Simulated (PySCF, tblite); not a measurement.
**CH₉B₂NP₂: geometry, infrared bands and NMR shifts**

Wanted: the infrared bands and NMR shifts of CH₉B₂NP₂ (`CNBPBP`), by calculation.

The runs use tblite 0.8.0 and PySCF 2.14.0, with density-fitted response routines of our own; the level of theory stands in each step. All values are computed, except where a source is named. Atoms count from 0, in the outputs and in this text.

### Step 1. Starting geometry

15 atoms, charge 0, multiplicity 1; geometry from: force field or distance geometry start.

Bonds of the start (Å): C0–N1 1.44, N1–B2 1.53, B2–P3 1.91, P3–B4 1.93, B4–P5 1.93, C0–H6 1.12, C0–H7 1.12, C0–H8 1.12, N1–H9 1.02, B2–H10 1.19, P3–H11 1.43, B4–H12 1.20, P5–H13 1.47, P5–H14 1.46.

### Step 2. Geometry optimisation with GFN2-xTB

What the job is given:

```
{"job": {"kind": "relax", "xc": "GFN2-xTB", "basis": "xTB"}, "charge": 0, "multiplicity": 1}
C     -2.880600     0.130900     0.016900
N     -1.941600    -0.748100    -0.641000
B     -0.643800    -0.724800     0.166300
P      1.087000    -1.044500    -0.567300
B      2.140300     0.548800    -0.264600
P      3.652600     0.305400     0.912200
H     -3.840600    -0.391600     0.250400
H     -3.070400     1.059100    -0.581200
H     -2.412900     0.414000     0.997700
H     -1.815100    -0.551400    -1.636200
H     -0.703000    -0.184300     1.224800
H      1.083900    -1.458200    -1.938400
H      1.622200     1.625600    -0.308300
H      4.580600    -0.613800     0.248600
H      3.136700    -0.370400     2.098300
```

On the command line:

```bash
$ OMP_NUM_THREADS=1 python probes_run.py task.json out
```

The driver reads the jobs from task.json and runs them one after another.

What it wrote:

```text
step      E/eV     max force
  0    -464.21855    3.622
  1    -464.66636    2.028
  2    -465.06700    4.324
  3    -465.34977    1.527
  4    -465.63000    1.124
  5    -465.76379    0.927
  6    -465.87822    0.753
  7    -465.92838    0.593
  8    -465.97357    0.537
  9    -466.01767    0.648
 10    -466.06868    0.608
 11    -466.10657    0.523
 12    -466.13052    0.397
 13    -466.14674    0.361
 14    -466.16408    0.401
 15    -466.18655    0.498
 16    -466.20982    0.424
 17    -466.22997    0.383
 18    -466.24788    0.343
 19    -466.26486    0.286
 20    -466.28073    0.320
 21    -466.29503    0.389
 22    -466.30885    0.333
 23    -466.32079    0.254
 24    -466.33332    0.290
 25    -466.34763    0.328
 26    -466.36406    0.351
 27    -466.37809    0.263
 28    -466.38980    0.246
 29    -466.40178    0.287
 30    -466.41600    0.308
 31    -466.42973    0.337
 32    -466.44225    0.292
 33    -466.45403    0.323
 34    -466.47003    0.409
 35    -466.49511    0.487
 36    -466.53413    0.523
 37    -466.56600    0.506
 38    -466.59229    0.488
 39    -466.60785    0.421
 40    -466.61796    0.433
 41    -466.63282    0.280
 42    -466.64996    0.236
 43    -466.66113    0.278
 44    -466.67068    0.325
 45    -466.67999    0.322
 46    -466.69317    0.258
 47    -466.70624    0.272
 48    -466.71825    0.265
 49    -466.72990    0.307
 50    -466.74571    0.307
 51    -466.76807    0.397
 52    -466.79439    0.449
 53    -466.81436    0.466
 54    -466.82476    0.427
 55    -466.84333    0.264
 56    -466.85579    0.214
 57    -466.86808    0.276
 58    -466.87661    0.200
 59    -466.88117    0.186
 60    -466.88283    0.113
 61    -466.88421    0.077
 62    -466.88587    0.126
 63    -466.88776    0.130
 64    -466.88956    0.104
 65    -466.89086    0.085
 66    -466.89171    0.095
 67    -466.89255    0.079
 68    -466.89350    0.067
 69    -466.89434    0.063
 70    -466.89492    0.055
 71    -466.89535    0.052
 72    -466.89574    0.047
 73    -466.89614    0.046
 74    -466.89646    0.060
 75    -466.89672    0.061
 76    -466.89700    0.054
 77    -466.89733    0.058
 78    -466.89765    0.041
 79    -466.89795    0.041
 80    -466.89829    0.049
 81    -466.89879    0.053
 82    -466.89956    0.072
 83    -466.90058    0.075
 84    -466.90169    0.084
 85    -466.90276    0.102
 86    -466.90370    0.084
 87    -466.90443    0.087
 88    -466.90501    0.059
 89    -466.90562    0.067
 90    -466.90636    0.071
 91    -466.90722    0.066
 92    -466.90790    0.049
 93    -466.90832    0.041
 94    -466.90857    0.033
 95    -466.90873    0.026
 96    -466.90882    0.025
 97    -466.90887    0.019
 98    -466.90891    0.014
 99    -466.90893    0.010
```

Along the way: (not every step is listed)

```
step  energy from step 0 (eV)  largest force (eV/Å)
   0                   0.0000                3.6224
   1                  -0.4478                2.0275
   2                  -0.8485                4.3238
   3                  -1.1312                1.5269
   4                  -1.4115                1.1235
   5                  -1.5452                0.9270
   6                  -1.6597                0.7529
   7                  -1.7098                0.5927
   8                  -1.7550                0.5367
  16                  -1.9913                0.4241
  24                  -2.1148                0.2898
  32                  -2.2237                0.2923
  40                  -2.3994                0.4333
  48                  -2.4997                0.2654
  56                  -2.6372                0.2139
  64                  -2.6710                0.1040
  72                  -2.6772                0.0470
  80                  -2.6797                0.0486
  88                  -2.6865                0.0594
  94                  -2.6900                0.0325
  95                  -2.6902                0.0262
  96                  -2.6903                0.0250
  97                  -2.6903                0.0187
  98                  -2.6904                0.0136
  99                  -2.6904                0.0100
```

Distances of close pairs at the start and the end, largest changes first:

```
  bond  before (Å)  after (Å)  change (Å)
 N1–B2       1.529      1.378      -0.150
 P3–B4       1.934      1.829      -0.104
P5–H13       1.465      1.383      -0.082
P5–H14       1.459      1.383      -0.076
P3–H11       1.432      1.383      -0.049
 B4–P5       1.932      1.888      -0.044
 C0–H8       1.123      1.087      -0.036
 B2–P3       1.907      1.878      -0.029
```

The next job starts from the end point, and lists it.

### Step 3. Infrared spectrum with GFN2-xTB

What the job is given:

```
{"job": {"kind": "ir", "xc": "GFN2-xTB", "basis": "xTB"}, "charge": 0, "multiplicity": 1}
C     -2.914950     0.084838     0.227996
N     -1.687233    -0.298404    -0.431379
B     -0.449889    -0.492414     0.144034
P      1.004485    -1.018143    -0.921118
B      2.426970     0.080378    -0.579712
P      2.922730     0.530278     1.185645
H     -3.684507    -0.679706     0.091438
H     -3.292434     1.028962    -0.174222
H     -2.726991     0.207813     1.291821
H     -1.815936    -0.433401    -1.425506
H     -0.301049    -0.361023     1.298236
H      0.624496    -0.720145    -2.217470
H      3.070736     0.506083    -1.461833
H      4.262988     0.196535     1.115364
H      2.556169    -0.634971     1.834795
```

What it wrote:

```text
mode    cm-1     km/mol
  1      49.9      3.60
  2      85.9      2.39
  3     111.0      0.95
  4     159.6      1.71
  5     173.6      0.98
  6     188.9      6.24
  7     208.0      6.14
  8     263.0      3.80
  9     359.1      3.56
 10     495.0     76.59
 11     566.8      7.50
 12     614.1     42.49
 13     632.0    107.14
 14     696.3     60.96
 15     720.7      5.26
 16     777.6     15.85
 17     790.7      0.89
 18     819.0     34.78
 19     853.2     22.77
 20     976.3     21.66
 21    1005.3    183.31
 22    1058.1     39.43
 23    1108.0      1.80
 24    1113.0     83.93
 25    1135.1     28.83
 26    1287.2     24.75
 27    1411.0     26.59
 28    1459.6    164.29
 29    1478.2      6.11
 30    1498.2     80.43
 31    2296.7     46.20
 32    2315.1    232.50
 33    2388.6    154.22
 34    2617.6     87.71
 35    2627.6     94.06
 36    2947.9     37.14
 37    2968.3     69.35
 38    3044.9     16.21
 39    3411.0      9.99
```

The strongest bands and the atoms that carry them (share of the mass-weighted mode):

```
cm⁻¹  km/mol                                atoms
 632   107.1  H9 40 %, B2 17 %, H10 15 %, N1 15 %
1005   183.3                    H12 53 %, B4 34 %
1113    83.9  H8 29 %, N1 17 %, H10 13 %, C0 12 %
1460   164.3   N1 31 %, B2 18 %, H6 16 %, H7 16 %
2315   232.5                             H11 84 %
2389   154.2                   H14 48 %, H13 48 %
2618    87.7                             H12 92 %
2628    94.1                             H10 92 %
```

### Step 4. Nuclear shieldings: PBE0/pcSseg-1

Settings changed since step 3:

```diff
@@ -1,2 +1,2 @@
-{"job": {"kind": "ir", "xc": "GFN2-xTB", "basis": "xTB"}, "charge": 0, "multiplicity": 1}
+{"job": {"kind": "nmr", "xc": "PBE0", "basis": "pcSseg-1"}, "charge": 0, "multiplicity": 1}
 C     -2.914950     0.084838     0.227996
```

With the program's defaults for keys left out, this is: GIAO PBE0/pcSseg-1 NMR shielding, non-relativistic, gas phase.

What it wrote:

```text
coarse grid: 13152 points
cycle   1  E = -830.1543394352  dE =  4.833e-01  |g| = 3.116e-01  |ddm| = 3.349e+00
cycle   2  E = -830.1573481957  dE = -3.009e-03  |g| = 3.117e-01  |ddm| = 6.918e-01
cycle   3  E = -830.1830272569  dE = -2.568e-02  |g| = 6.037e-02  |ddm| = 3.525e-01
cycle   4  E = -830.1837812636  dE = -7.540e-04  |g| = 2.459e-02  |ddm| = 6.769e-02
cycle   5  E = -830.1839207926  dE = -1.395e-04  |g| = 5.491e-03  |ddm| = 2.681e-02
cycle   6  E = -830.1839287169  dE = -7.924e-06  |g| = 2.019e-03  |ddm| = 8.905e-03
final grid: 116816 points
cycle   7  E = -830.2150671111  dE = -3.121e-05  |g| = 7.986e-03  |ddm| = 2.846e-02
cycle   8  E = -830.2150565762  dE =  1.053e-05  |g| = 9.904e-03  |ddm| = 1.793e-02
cycle   9  E = -830.2150854192  dE = -2.884e-05  |g| = 1.045e-03  |ddm| = 1.094e-02
cycle  10  E = -830.2150857305  dE = -3.112e-07  |g| = 1.933e-04  |ddm| = 1.323e-03
cycle  11  E = -830.2150857392  dE = -8.742e-09  |g| = 5.670e-05  |ddm| = 2.345e-04
cycle  12  E = -830.2150857400  dE = -8.090e-10  |g| = 2.731e-05  |ddm| = 9.266e-05
converged SCF energy = -830.2150857400

GIAO shielding tensors (ppm)
atom      isotropic    diamagn.    paramagn.     s11        s22        s33       span
  0 C      147.038     241.998     -94.960    127.047    127.815    186.252     59.205
  1 N      140.455     323.277    -182.822     40.449    173.668    207.248    166.800
  2 B       62.355     200.614    -138.259     27.607     46.920    112.538     84.931
  3 P      413.254     972.353    -559.099    277.697    452.378    509.686    231.989
  4 B       14.970     200.292    -185.322    -86.664    -12.823    144.396    231.060
  5 P      515.987     967.587    -451.600    438.316    515.143    594.502    156.186
  6 H       28.541      26.283       2.258     23.978     26.549     35.096     11.118
  7 H       28.524      27.623       0.901     24.054     26.633     34.884     10.830
  8 H       28.503      28.635      -0.132     25.034     27.722     32.754      7.721
  9 H       27.687      34.469      -6.782     20.397     30.342     32.323     11.926
 10 H       26.225      33.628      -7.403     24.052     25.321     29.301      5.249
 11 H       28.087      33.770      -5.683     23.505     26.955     33.801     10.296
 12 H       22.636      30.214      -7.579     15.331     25.688     26.887     11.557
 13 H       29.033      28.941       0.092     24.490     25.826     36.784     12.294
 14 H       28.845      30.702      -1.856     23.740     28.563     34.232     10.492
```

Wall time 44 s (1 thread of Arm Neoverse N1, shared host); peak memory 0.73 GiB.

Shifts follow as δ = σ(reference) − σ, with reference shieldings (ppm) from runs at the same level and on the same kind of geometry: 1H TMS 31.72, 13C TMS 186.9, 15N NH3 267.7, 31P H3PO4 318.4, 11B BF3·OEt2 100.1. The references are single molecules in the gas phase, so shifts against H2O, NH3, PH3, H3PO4 or CFCl3 are not on the usual liquid scales and can be off by tens of ppm. Atoms listed in one row are averaged.

```
     atoms                              environment  σ (ppm)  δ (ppm)  δ scaled to CDCl3
        C0                methyl carbon bonded to N    147.0     39.9               37.0
       H12        hydrogen on a boron bonded to 2 P    22.64     9.08                  –
       H10       hydrogen on a boron bonded to N, P    26.22     5.49                  –
        H9    hydrogen on a nitrogen bonded to C, B    27.69     4.03                  –
       H11   hydrogen on a phosphorus bonded to 2 B    28.09     3.63                  –
H6, H7, H8  hydrogen on a methyl carbon bonded to N    28.52     3.19               3.12
  H13, H14     hydrogen on a phosphorus bonded to B    28.94     2.78                  –
        N1               nitrogen bonded to C, B, H    140.5    127.3                  –
        B4                   boron bonded to 2 P, H     15.0     85.1                  –
        B2                  boron bonded to N, P, H     62.4     37.7                  –
        P3              phosphorus bonded to 2 B, H    413.3    -94.9                  –
        P5              phosphorus bonded to B, 2 H    516.0   -197.6                  –
```

The scaled column applies a straight-line fit of computed shieldings to shifts measured in CDCl3 (root-mean-square error 0.16 ppm for H, 1.9 ppm for C).

Charges from the same density, by scheme (e):

```
atoms  Mulliken    IAO  Hirshfeld  ESP fit
   C0     -0.09  -0.30      -0.05    -0.23
   N1     -0.51  -0.35      -0.16    -0.35
   B2      0.17  -0.10       0.07     0.21
   P3     -0.17   0.22       0.00    -0.38
   B4     -0.16  -0.32       0.01     0.14
   P5     -0.10   0.10       0.00    -0.36
```

Mayer bond orders: C0–N1 0.95, N1–B2 1.38, B2–P3 1.01, P3–B4 1.25, B4–P5 1.15.

Orbitals, density, ELF and potential are computed afterwards from the orbital file.

Frontier orbitals at PBE0/pcSseg-1, with the share of their density that lies nearest to each atom:

```
orbital  energy (eV)                     lies on
   HOMO        -6.72    P3 43 %; P5 21 %; N1 9 %
   LUMO        -1.26  B4 50 %; H12 13 %; P3 12 %
```

ELF in a plane through or near 6 of the atoms.

Values, 10 rows by 14 columns:
```
0.00 0.00 0.00 0.00 0.00 0.00 0.00 0.00 0.00 0.00 0.00 0.00 0.00 0.00
0.00 0.00 0.00 0.00 0.00 0.00 0.00 0.00 0.00 0.00 0.00 0.00 0.00 0.00
0.00 0.00 0.01 0.05 0.21 0.09 0.00 0.14 0.01 0.06 0.06 0.00 0.00 0.00
0.00 0.01 0.77 0.43 0.92 0.56 0.08 1.00 0.12 0.98 0.91 0.01 0.00 0.00
0.00 0.10 1.00 0.93 0.30 0.22 0.18 0.98 0.22 0.60 0.68 0.70 0.01 0.00
0.00 0.00 0.20 0.16 0.70 0.69 0.68 0.19 0.82 0.80 0.78 0.86 0.01 0.00
0.00 0.00 0.00 0.36 0.60 0.87 0.26 0.28 0.64 0.95 0.01 0.03 0.00 0.00
0.00 0.00 0.00 0.39 0.42 0.07 0.99 0.93 0.08 0.81 0.00 0.00 0.00 0.00
0.00 0.00 0.00 0.00 0.00 0.01 0.93 0.71 0.00 0.00 0.00 0.00 0.00 0.00
0.00 0.00 0.00 0.00 0.00 0.00 0.00 0.00 0.00 0.00 0.00 0.00 0.00 0.00
```
The map spans 13.8 Å across and 9.8 Å up, centred on the molecule. Atoms in the plane (x, y in Å): N1 (1.7, -0.4), B2 (0.4, 0.1), H9 (1.9, -1.4), H10 (0.2, 1.3), H11 (-0.5, -2.3), H13 (-4.3, 0.9).

log10 of the density (e/Å³) in the same plane.

Ten even steps from '0' (-4.0) to '9' (1.4):
```
0000000000000000000000000000
0000000000000000000000000000
0000001111100000000000000000
0000122333211111111110000000
0001233444322222222321000000
0012345565433444344543200000
0023456676544565446654310000
0124577776545676556765421000
0124577776545676667776532000
0123556676656677777877532000
0013345667666777898776532000
0001234667777666787554421000
0001234666777665677543210000
0000134555667654565431100000
0000123444567754444310000000
0000012333355553222100000000
0000001222344432110000000000
0000000001122221000000000000
0000000000011110000000000000
0000000000000000000000000000
```
The map spans 13.8 Å across and 9.8 Å up, centred on the molecule. Atoms in the plane (x, y in Å): N1 (1.7, -0.4), B2 (0.4, 0.1), H9 (1.9, -1.4), H10 (0.2, 1.3), H11 (-0.5, -2.3), H13 (-4.3, 0.9).

On the surface of density 0.002 e/bohr³ the electrostatic potential runs from -1.05 V near P5 to 1.80 V near H9.

### Step 5. What came out

```
                                                              quantity                                   value
                             strongest single infrared mode (GFN2-xTB)                   2315 cm⁻¹, 232 km/mol
                                          zero-point energy (GFN2-xTB)                           66.8 kcal/mol
                                13C shifts against TMS (PBE0/pcSseg-1)                                39.9 ppm
1H shifts against TMS (PBE0/pcSseg-1, means over atoms taken as alike)  9.08, 5.49, 4.03, 3.63, 3.19, 2.78 ppm
                                15N shifts against NH3 (PBE0/pcSseg-1)                               127.3 ppm
                           11B shifts against BF3·OEt2 (PBE0/pcSseg-1)                          85.1, 37.7 ppm
                              31P shifts against H3PO4 (PBE0/pcSseg-1)                       -94.9, -197.6 ppm
                                 surface potential, least and greatest                      -1.05 V and 1.80 V
```

What this shows: Over 99 steps the energy fell by 2.690 eV; of the close pairs, N1–B2 changed most, 1.529 to 1.378 Å. No mode is imaginary among the 39: a minimum at this level. The strongest single mode, at 2315 cm⁻¹, moves mainly H11. GFN2-xTB is a fitted tight-binding method: band positions and strengths are rough. Its intensities can rank the bands wrongly. By nearest atom (PBE0/pcSseg-1), the HOMO sits on P3 43 %; P5 21 % and the LUMO on B4 50 %; H12 13 %.
